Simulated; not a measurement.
# TaS2: the cost of one run

Computed with an electronic-structure code (DFT PBE+D3(BJ), scalar-relativistic, plane waves, PAW, unless a step names another level, unless a step's input says otherwise).

1 further run of the same task is left out (set aside as unsound or not needed). Runs told in other sessions of the task aren't counted.

**1. Starting point**

The structure is trigonal, space group P3m1 (No. 156). Conventional cell: a = 3.338 Å, b = 3.338 Å, c = 41.460 Å, α = 90.00°, β = 90.00°, γ = 120.00°. Ta (site symmetry 3m) is surrounded by 6 S at 2.47 Å. Around S (site symmetry 3m) lie 3 Ta at 2.47 Å.

Coordinates:

```xyz
6
Lattice="3.3376 0.0000 0.0000 -1.6688 2.8905 0.0000 0.0000 0.0000 41.4600" Properties=species:S:1:pos:R:3 pbc="T T F"
Ta    0.0000    0.0000    8.5528
Ta    0.0000    1.9270   14.4464
S     0.0000    1.9270    7.0070
S     1.6688    0.9635   10.0929
S     0.0000    0.0000   12.9082
S     1.6688    0.9635   15.9927
```

It is the end of an earlier relaxation with the same method, from a generated guess; it is a trial structure. At a tolerance of 0.05 Å it has layer group p3m1 (No. 69); it has 1.61 Å²/atom, an uncorrected energy of -1.02 eV/atom over the elements.

It is a sheet, periodic along a and b, with vacuum along c; volumes and pressures of the box carry no meaning, and space groups named for it are those of the box.

**2. Electronic structure at the relaxed geometry**

input.yaml reads:

```yaml
crystal:
  lattice:
    - [3.3376190911, -2.887e-07, 0.0]
    - [-1.6688092956, 2.8904630654, 0.0]
    - [0.0, 0.0, 41.46]
  atoms:
    - { symbol: Ta, position: [0.0, 0.0, 0.206291] }
    - { symbol: Ta, position: [0.3333333333, 0.6666666667, 0.348443] }
    - { symbol: S, position: [0.3333333333, 0.6666666667, 0.169007] }
    - { symbol: S, position: [0.6666666667, 0.3333333333, 0.243436] }
    - { symbol: S, position: [0.0, 0.0, 0.31134] }
    - { symbol: S, position: [0.6666666667, 0.3333333333, 0.385738] }
  periodic: [true, true, false]
basis:
  ecutwfc: 420
kpoints:
  mp_grid: { grid: [12, 12, 1] }
  band_path:
    path:
      - [0.0, 0.0, 0.0]
      - [0.5, 0.0, 0.0]
      - [0.33333333, 0.33333333, 0.0]
      - [0.0, 0.0, 0.0]
    npoints: 14
hamiltonian:
  xc: pbe
  dispersion: d3bj
scf:
  occupations: { method: gaussian, width: 0.1 }
  n_extra_bands: 15
output:
  forces: true
  stress: true
  eigenvalues: true
  populations: true
  dos: { projected: true, de: 0.02, nscf_kmesh: { grid: [15, 15, 1] } }
  bader: true
  write_density: true
  write_potential: true
  elf: true
  volumetric_format: npy
```

Started as:

```sh
$ dft run input.yaml --threads 4 --pin off --max-ram 8192MiB --backend cpu --events-out ev --progress --plain --runs-dir out
```

**Question.** How long does this run take on 4 threads of Arm Neoverse V2, shared host, and how much memory does it need?

About 42 s, with a peak of 0.97 GiB.
